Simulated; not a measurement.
# Sr2BN4: a trial structure relaxed

Where does this trial cell of Sr2BN4 go when cell and atoms are let free?

Method: DFT PBE, scalar-relativistic, plane waves, PAW.

## Step 1: The structure to begin with

The structure is tetragonal, space group I4/mmm (No. 139). The conventional cell has a = 3.671 Å, b = 3.671 Å, c = 13.323 Å, α = 90.00°, β = 90.00°, γ = 90.00°. Sr (site symmetry 4mm) is surrounded by 8 N at 2.48 to 2.60 Å. B (site symmetry 4/mmm) has 6 N at 1.84 to 1.85 Å in its first shell of neighbours. N (site symmetry 4mm) is surrounded by 1 B at 1.85 Å and 4 Sr at 2.60 Å. N (site symmetry mmm) is surrounded by 2 B at 1.84 Å and 4 Sr at 2.48 Å.

Coordinates:

```
CELL_PARAMETERS angstrom
-1.83547 1.83547 6.66129
1.83547 -1.83547 6.66129
1.83547 1.83547 -6.66129
ATOMIC_POSITIONS crystal
Sr 0.37430 0.37430 0.00000
Sr 0.62570 0.62570 0.00000
B 0.00000 0.00000 0.00000
N 0.86084 0.86084 0.00000
N 0.00000 0.50000 0.50000
N 0.50000 0.00000 0.50000
N 0.13916 0.13916 0.00000
```

A structure generator made this guess: perovskite family, Ruddlesden-Popper layers, n = 1 (I4/mmm, No. 139). Lengths come from tabulated atomic sizes and are only a guess.

## Step 2: Probe: one point on a coarse mesh

Input file input.yaml:

```yaml
crystal:
  lattice:
    - [-1.83547301, 1.83547301, 6.66128981]
    - [1.83547301, -1.83547301, 6.66128981]
    - [1.83547301, 1.83547301, -6.66128981]
  atoms:
    - { symbol: Sr, position: [0.37430418, 0.37430418, 0.0] }
    - { symbol: Sr, position: [0.62569582, 0.62569582, 0.0] }
    - { symbol: B, position: [0.0, 0.0, 0.0] }
    - { symbol: "N", position: [0.86083678, 0.86083678, 0.0] }
    - { symbol: "N", position: [0.0, 0.5, 0.5] }
    - { symbol: "N", position: [0.5, 0.0, 0.5] }
    - { symbol: "N", position: [0.13916322, 0.13916322, 0.0] }
basis:
  ecutwfc: 420
kpoints:
  mp_grid: { grid: [6, 6, 6] }
hamiltonian:
  xc: pbe
scf:
  occupations: { method: gaussian, width: 0.1 }
  lower_state_search: "off"
output:
  forces: true
  stress: true
  eigenvalues: true
```

Launch:

```bash
dft run input.yaml --threads 1 --pin off --max-ram 2560MiB --backend cpu --events-out ev --progress --plain --runs-dir out
```

The log of the run, shortened:

```text
Warning: RAYON_NUM_THREADS=1 ignored (pool sized by the plan → 1); use --threads N
[...]
Pseudopotentials: kind: paw
Pseudopotential: Sr, paw, valence charge 10, recommended cutoff 420 eV (normal), Sr.paw
Pseudopotential: B, paw, valence charge 3, recommended cutoff 420 eV (normal), B.paw
Pseudopotential: N, paw, valence charge 5, recommended cutoff 420 eV (normal), N.paw
Functional definition: PBE
[...]
Crystal: 7 atoms, lattice volume = 89.767 Å³
Basis set: ecut = 420 eV, 1731 PW (Γ), FFT grids on a1+a3, a2+a3, a3, exchange–correlation on 50×50×96 points (8 copies of the dense FFT grid, shifted against one another)
Bands: 29, of which v1, the nominal top of the filled ones, is band 22 counted from 1 (21 counted from 0)
[...]
Free energy (F): -8775.655396 eV
[...]
E sigma→0 (E₀):  -8775.632544 eV
Entropy (-TS):   -0.045705 eV (-6.529 meV/atom)
Fermi energy:    8.668955 eV
[...]
--- Forces (eV/Å), atoms counted from 1 ---
  atom   1  Sr     0.00000000    -0.00000000    -1.86091135
  atom   2  Sr    -0.00000000    -0.00000000     1.86091135
  atom   3  B      0.00000000    -0.00000000    -0.00000000
  atom   4  N      0.00000000    -0.00000000     1.63137831
  atom   5  N      0.00000000     0.00000000     0.00000000
  atom   6  N      0.00000000     0.00000000    -0.00000000
  atom   7  N      0.00000000     0.00000000    -1.63137831
[...]
--- Stress (GPa, compression-positive) ---
        4.507507      -0.000000       0.000000
       -0.000000       4.507507      -0.000000
        0.000000      -0.000000      -5.249543
  P = ⅓ Tr σ = 1.2552 GPa (12.552 kbar)
--- Band table (eV; the first three rows and the last of 30) ---
[...]
```

It took 8.3 s on 1 thread of Arm Neoverse N1, shared host; peak memory 0.35 GiB.

The probe gives pressure 1.3 GPa, largest force 1.86 eV/Å, gap on this mesh none (metal). A cheap, loose relaxation comes first.

## Step 3: Spin check on a coarse mesh

Edit input.yaml of step 2 so:

```diff
@@ -9,6 +9,6 @@
     - { symbol: B, position: [0.0, 0.0, 0.0] }
-    - { symbol: "N", position: [0.86083678, 0.86083678, 0.0] }
-    - { symbol: "N", position: [0.0, 0.5, 0.5] }
-    - { symbol: "N", position: [0.5, 0.0, 0.5] }
-    - { symbol: "N", position: [0.13916322, 0.13916322, 0.0] }
+    - { symbol: "N", position: [0.86083678, 0.86083678, 0.0], spin: 1.0 }
+    - { symbol: "N", position: [0.0, 0.5, 0.5], spin: 1.0 }
+    - { symbol: "N", position: [0.5, 0.0, 0.5], spin: 1.0 }
+    - { symbol: "N", position: [0.13916322, 0.13916322, 0.0], spin: 1.0 }
 basis:
@@ -26 +26,4 @@
   eigenvalues: true
+  populations: true
+magnetization:
+  spin_polarized: true
```

Launch:

```bash
dft run input.yaml --threads 1 --pin off --max-ram 2560MiB --backend cpu --events-out ev --progress --plain --runs-dir out
```

The log of the run, shortened:

```text
[...]
SCF converged after 23 iterations
Magnetization: 2.2330 μB (22.6165 up, 20.3835 down)
Absolute magnetization: 2.3314 μB (∫|ρ↑−ρ↓|, with the PAW one-centre terms)
Spin contamination: 0.0540 ħ² per cell (⟨S²⟩ above its minimum at these occupations)
[...]
Free energy (F): -8775.732499 eV
[...]
E sigma→0 (E₀):  -8775.720797 eV
Entropy (-TS):   -0.023406 eV (-3.344 meV/atom)
Fermi energy:    8.727111 eV
[...]
        0.000000       0.000000      -3.844697
  P = ⅓ Tr σ = 2.0767 GPa (20.767 kbar)
--- Band table (eV; the first three rows and the last of 60) ---
[...]
--- Löwdin populations: 7 sites ---
  site symbol       q [e]    m [muB]
     0     Sr      8.2823     0.0036
     1     Sr      8.2823     0.0036
     2      B      2.8208    -0.0721
     3      N      5.8417     0.8430
     4      N      5.6570     0.3040
     5      N      5.6570     0.3040
     6      N      5.8417     0.8430
  spilling = 0.014351 (of n_electrons = 43.000000)
```

Wall time 36 s (1 thread of Arm Neoverse N1, shared host); peak memory 0.41 GiB.

Site by site:

```csv
atom,moment in the atom's sphere (μB),Löwdin electrons
Sr1,0.02,8.28
Sr2,0.02,8.28
B3,-0.02,2.82
N4,0.58,5.84
N5,0.23,5.66
N6,0.23,5.66
N7,0.58,5.84
```

The Löwdin counts miss 0.62 of the 43 electrons, which the atomic orbitals do not span, so they are no charges.

The same cell is solved with trial moments on N. The largest site moment that stays is 0.58 μB and the cell's total 2.23 μB. The workflow keeps spin only above 0.25 μB on a site, so spin is kept from here on.

(Continued in part 2 of 3.)
